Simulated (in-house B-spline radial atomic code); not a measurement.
# Dy⁴³⁺: excited configurations

Wanted: excitation energies of Dy⁴³⁺ as differences of total energies (ΔSCF).

The numbers are computed with in-house B-spline radial atomic code version 1 (Dirac-Hartree-Fock, average of configuration, Fermi nucleus, basis-set limit), except any that are marked as measured or tabulated.

## Step 1: The atom as given

* element: dysprosium (Z = 66)
* charge: +43
* electrons: 23
* configuration: [Ar] 3d5
* Hamiltonian: Dirac-Coulomb
* nucleus: Fermi, rms radius 5.222 fm

Outer shells as boxes (Hund's rule):

[Ar] 3d5
```
[Ar] core
3d [↑ ][↑ ][↑ ][↑ ][↑ ]
```

The boxes draw the filling by Hund's rule, which heavy ions in jj coupling don't follow; these runs average over all states of the configuration.

Settings of the run:

```ini
Z = 66
electrons = 23.0
configuration = [Ar] 3d5
hamiltonian = dirac
method = hf
spin_polarised = False
nucleus = fermi
rms_radius = 5.2218
mass_number = 164
atomic_mass = 163.929180819
speed_of_light = 137.035999084
```

From the earlier run of the reference: total energy -10705.707926 hartree. Levels, eight at most:

```csv
orbital,occupation,energy (eV),<r> (bohr)
2s1/2,2,-11454.5,0.08861
2p1/2,2,-11002.5,0.07396
2p3/2,4,-10191.4,0.08083
3s1/2,2,-4147.20,0.2231
3p1/2,2,-3956.57,0.2121
3p3/2,4,-3765.78,0.2233
3d3/2,2,-3493.63,0.1943
3d5/2,3,-3450.86,0.1977
```

## Step 2: [Ar] 3d4 5g1

The settings differ from step 1 so:

```diff
@@ -2,3 +2,3 @@
 electrons = 23.0
-configuration = [Ar] 3d5
+configuration = [Ar] 3d4 5g1
 hamiltonian = dirac
```

Results of the run (chosen fields of its result record, rounded):

```text
{
  "status": "converged",
  "scf [iteration, energy, orbital gradient]": [
    [1, -10565.5813305, 7.66],
    [2, -10616.7904707, 0.489],
    [3, -10617.1723882, 0.22],
    [4, -10617.2507779, 0.0987],
    [5, -10617.2708086, 0.0104],
    [6, -10617.2709912, 6.61e-05],
    [7, -10617.2709912, 8.88e-07],
    [8, -10617.2709912, 3.35e-08]
  ],
  "energy [hartree]": {"total": -10617.2709912, "kinetic": 11767.2135277, "nuclear": -23939.6481644, "coulomb": 1721.08974659, "exact_exchange": -165.926101043},
  "breit [hartree]": {"gaunt": 11.78414, "retardation": -1.183264, "frequency_dependence": -0.182172},
  "qed [hartree]": {"self_energy": 9.065135, "uehling": -1.509838, "wichmann_kroll": 0.0501326},
  "recoil [hartree]": 0.02473867,
  "total_with_corrections [hartree]": -10599.2221142,
  "orbitals [hartree, bohr; first row names the columns]": [
    ["name", "occ", "eps", "<r>"],
    ["1s1/2", 2.0, -2080.001, 0.021112],
    ["2s1/2", 2.0, -424.42821, 0.088532],
    ["2p1/2", 2.0, -407.88027, 0.073888],
    ["2p3/2", 4.0, -378.0364, 0.08074],
    ["3s1/2", 2.0, -154.56931, 0.22191],
    ["3p1/2", 2.0, -147.62552, 0.21085],
    ["3p3/2", 4.0, -140.51816, 0.22186],
    ["3d3/2", 1.6, -130.95331, 0.19263],
    ["3d5/2", 2.4, -129.35194, 0.19605],
    ["5g7/2", 0.44444, -38.933111, 0.61769],
    ["5g9/2", 0.55556, -38.892643, 0.6188]
  ],
  "sum_r [bohr^k]": {"-1": 362.7366, "1": 3.840005, "2": 1.101257},
  "energy_minus_base [hartree]": 88.4369352,
  "energy_minus_base_with_corrections [hartree]": 88.3646381
}
```

Wall time 0.58 s (1 thread, shared host).

energy_minus_base is the energy less that of the reference run.

## Step 3: [Ar] 3d4 4d1

The settings differ from step 2 so:

```diff
@@ -2,3 +2,3 @@
 electrons = 23.0
-configuration = [Ar] 3d4 5g1
+configuration = [Ar] 3d4 4d1
 hamiltonian = dirac
```

Result record:

```text
{
  "status": "converged",
  "scf [iteration, energy, orbital gradient]": [
    [1, -10594.1023422, 7.64],
    [2, -10644.9734479, 0.494],
    [3, -10645.37977, 0.221],
    [4, -10645.4625166, 0.099],
    [5, -10645.4834631, 0.0107],
    [6, -10645.4836662, 6.44e-05],
    [7, -10645.4836662, 7.95e-07],
    [8, -10645.4836662, 3.08e-08]
  ],
  "energy [hartree]": {"total": -10645.4836662, "kinetic": 11795.9168033, "nuclear": -24017.2277787, "coulomb": 1742.30027398, "exact_exchange": -166.472964728},
  "breit [hartree]": {"gaunt": 11.81725, "retardation": -1.190418, "frequency_dependence": -0.1820797},
  "qed [hartree]": {"self_energy": 9.063925, "uehling": -1.509604, "wichmann_kroll": 0.05012483},
  "recoil [hartree]": 0.02466738,
  "total_with_corrections [hartree]": -10627.4097992,
  "orbitals [hartree, bohr; first row names the columns]": [
    ["name", "occ", "eps", "<r>"],
    ["1s1/2", 2.0, -2078.809, 0.021112],
    ["2s1/2", 2.0, -423.33002, 0.088555],
    ["2p1/2", 2.0, -406.75516, 0.07391],
    ["2p3/2", 4.0, -376.92567, 0.080767],
    ["3s1/2", 2.0, -153.80855, 0.22222],
    ["3p1/2", 2.0, -146.83975, 0.21119],
    ["3p3/2", 4.0, -139.7578, 0.22225],
    ["3d3/2", 1.6, -130.1331, 0.1928],
    ["3d5/2", 2.4, -128.5398, 0.19622],
    ["4d3/2", 0.4, -67.457935, 0.42357],
    ["4d5/2", 0.6, -66.909637, 0.42778]
  ],
  "sum_r [bohr^k]": {"-1": 363.912, "1": 3.651516, "2": 0.8926188},
  "energy_minus_base [hartree]": 60.2242602,
  "energy_minus_base_with_corrections [hartree]": 60.1769531
}
```

Wall time 0.45 s (1 thread, shared host).

## Step 4: Configuration [Ne] 3s2 3p5 3d5 7f1

The settings differ from step 3 so:

```diff
@@ -2,3 +2,3 @@
 electrons = 23.0
-configuration = [Ar] 3d4 4d1
+configuration = [Ne] 3s2 3p5 3d5 7f1
 hamiltonian = dirac
```

Result record:

```text
{
  "status": "converged",
  "scf [iteration, energy, orbital gradient]": [
    [1, -10530.9652168, 8.95],
    [2, -10584.6905938, 0.647],
    [3, -10585.16024, 0.289],
    [4, -10585.2551276, 0.13],
    [5, -10585.2788157, 0.0148],
    [6, -10585.2790706, 9.17e-05],
    [7, -10585.2790706, 1.27e-06],
    [8, -10585.2790706, 3.53e-08]
  ],
  "energy [hartree]": {"total": -10585.2790706, "kinetic": 11727.0089029, "nuclear": -23853.7241966, "coulomb": 1704.66702089, "exact_exchange": -163.230797773},
  "breit [hartree]": {"gaunt": 11.67612, "retardation": -1.169045, "frequency_dependence": -0.1771025},
  "qed [hartree]": {"self_energy": 9.053268, "uehling": -1.509362, "wichmann_kroll": 0.0501119},
  "recoil [hartree]": 0.02456987,
  "total_with_corrections [hartree]": -10567.3305124,
  "orbitals [hartree, bohr; first row names the columns]": [
    ["name", "occ", "eps", "<r>"],
    ["1s1/2", 2.0, -2081.0748, 0.02111],
    ["2s1/2", 2.0, -424.92254, 0.088523],
    ["2p1/2", 2.0, -408.41283, 0.073954],
    ["2p3/2", 4.0, -378.54303, 0.080826],
    ["3s1/2", 2.0, -155.01193, 0.22215],
    ["3p1/2", 1.6667, -148.36382, 0.21094],
    ["3p3/2", 3.3333, -141.28341, 0.22193],
    ["3d3/2", 2.0, -131.43112, 0.19293],
    ["3d5/2", 3.0, -129.84054, 0.19634],
    ["7f5/2", 0.42857, -20.244826, 1.4918],
    ["7f7/2", 0.57143, -20.209944, 1.4948]
  ],
  "sum_r [bohr^k]": {"-1": 361.4347, "1": 4.694541, "2": 3.19612},
  "energy_minus_base [hartree]": 120.428856,
  "energy_minus_base_with_corrections [hartree]": 120.25624
}
```

It took 0.67 s on 1 thread, shared host.

## Step 5: Configuration [Ne] 3s2 3p5 3d5 4f1

The settings differ from step 4 so:

```diff
@@ -2,3 +2,3 @@
 electrons = 23.0
-configuration = [Ne] 3s2 3p5 3d5 7f1
+configuration = [Ne] 3s2 3p5 3d5 4f1
 hamiltonian = dirac
```

Result record:

```text
{
  "status": "converged",
  "scf [iteration, energy, orbital gradient]": [
    [1, -10573.8647328, 8.95],
    [2, -10627.1239811, 0.649],
    [3, -10627.6387533, 0.288],
    [4, -10627.7412488, 0.129],
    [5, -10627.7663593, 0.015],
    [6, -10627.7666624, 6.54e-05],
    [7, -10627.7666624, 7.29e-07],
    [8, -10627.7666624, 3.82e-08]
  ],
  "energy [hartree]": {"total": -10627.7666624, "kinetic": 11769.451055, "nuclear": -23979.9729672, "coulomb": 1746.57426947, "exact_exchange": -163.819019663},
  "breit [hartree]": {"gaunt": 11.6833, "retardation": -1.171056, "frequency_dependence": -0.1769989},
  "qed [hartree]": {"self_energy": 9.052355, "uehling": -1.50925, "wichmann_kroll": 0.05010818},
  "recoil [hartree]": 0.02463436,
  "total_with_corrections [hartree]": -10609.8135713,
  "orbitals [hartree, bohr; first row names the columns]": [
    ["name", "occ", "eps", "<r>"],
    ["1s1/2", 2.0, -2079.1533, 0.02111],
    ["2s1/2", 2.0, -422.98083, 0.088523],
    ["2p1/2", 2.0, -406.47441, 0.073953],
    ["2p3/2", 4.0, -376.60317, 0.080826],
    ["3s1/2", 2.0, -153.19109, 0.22243],
    ["3p1/2", 1.6667, -146.53197, 0.21123],
    ["3p3/2", 3.3333, -139.4725, 0.22229],
    ["3d3/2", 2.0, -129.58215, 0.19327],
    ["3d5/2", 3.0, -127.99601, 0.1967],
    ["4f5/2", 0.42857, -62.815426, 0.38322],
    ["4f7/2", 0.57143, -62.64626, 0.38508]
  ],
  "sum_r [bohr^k]": {"-1": 363.3475, "1": 3.589278, "2": 0.8411243},
  "energy_minus_base [hartree]": 77.941264,
  "energy_minus_base_with_corrections [hartree]": 77.773181
}
```

Wall time 0.59 s (1 thread, shared host).

## Step 6: Run with [Ne] 3s2 3p5 3d5 4s1

The settings differ from step 5 so:

```diff
@@ -2,3 +2,3 @@
 electrons = 23.0
-configuration = [Ne] 3s2 3p5 3d5 4f1
+configuration = [Ne] 3s2 3p5 3d5 4s1
 hamiltonian = dirac
```

Result record:

```text
{
  "status": "converged",
  "scf [iteration, energy, orbital gradient]": [
    [1, -10588.3073861, 8.92],
    [2, -10641.1369586, 0.643],
    [3, -10641.6486132, 0.286],
    [4, -10641.7507486, 0.127],
    [5, -10641.7758178, 0.0152],
    [6, -10641.7761184, 7.51e-05],
    [7, -10641.7761184, 1.06e-06],
    [8, -10641.7761184, 1.77e-08]
  ],
  "energy [hartree]": {"total": -10641.7761184, "kinetic": 11791.4036558, "nuclear": -24012.8128277, "coulomb": 1743.63524241, "exact_exchange": -164.002188864},
  "breit [hartree]": {"gaunt": 11.72983, "retardation": -1.175761, "frequency_dependence": -0.1765008},
  "qed [hartree]": {"self_energy": 9.096544, "uehling": -1.516109, "wichmann_kroll": 0.05033085},
  "recoil [hartree]": 0.02471937,
  "total_with_corrections [hartree]": -10623.7430603,
  "orbitals [hartree, bohr; first row names the columns]": [
    ["name", "occ", "eps", "<r>"],
    ["1s1/2", 2.0, -2078.9792, 0.02111],
    ["2s1/2", 2.0, -423.10557, 0.088533],
    ["2p1/2", 2.0, -406.51593, 0.073975],
    ["2p3/2", 4.0, -376.66684, 0.080851],
    ["3s1/2", 2.0, -153.50215, 0.22232],
    ["3p1/2", 1.6667, -146.77354, 0.21119],
    ["3p3/2", 3.3333, -139.71251, 0.22224],
    ["3d3/2", 2.0, -129.79287, 0.19324],
    ["3d5/2", 3.0, -128.20878, 0.19666],
    ["4s1/2", 1.0, -76.726909, 0.43298]
  ],
  "sum_r [bohr^k]": {"-1": 363.8452, "1": 3.63752, "2": 0.8861162},
  "energy_minus_base [hartree]": 63.931808,
  "energy_minus_base_with_corrections [hartree]": 63.843692
}
```

It took 0.44 s on 1 thread, shared host.

## Step 7: All configurations in order

| net move | configuration | energy above the reference (eV) | with Breit, QED, recoil (eV) | largest <r> (bohr) |
| --- | --- | --- | --- | --- |
| 3d → 4d | [Ar] 3d4 4d1 | 1638.79 | 1637.50 | 0.428 |
| 3p → 4s | [Ne] 3s2 3p5 3d5 4s1 | 1739.67 | 1737.28 | 0.433 |
| 3p → 4f | [Ne] 3s2 3p5 3d5 4f1 | 2120.89 | 2116.32 | 0.385 |
| 3d → 5g | [Ar] 3d4 5g1 | 2406.49 | 2404.52 | 0.619 |
| 3p → 7f | [Ne] 3s2 3p5 3d5 7f1 | 3277.04 | 3272.34 | 1.49 |

Quantum defects of the promoted electron, δ = n − ζ/√(−2ε) with ζ = 44 and ε its orbital energy in hartree:

| promotion | δ |
| --- | --- |
| 3d → 4d | 0.203 |
| 3p → 4s | 0.448 |
| 3p → 4f | 0.071 |
| 3d → 5g | 0.012 |
| 3p → 7f | 0.082 |

What this shows: At the bottom stands 3d → 4d (1638.79 eV), at the top 3p → 7f (3277.04 eV). Two partly filled shells share a symmetry and can mix in the average, which may lower the energy, for: 3d → 4d. These are averages over configurations, without correlation, not spectroscopic levels.
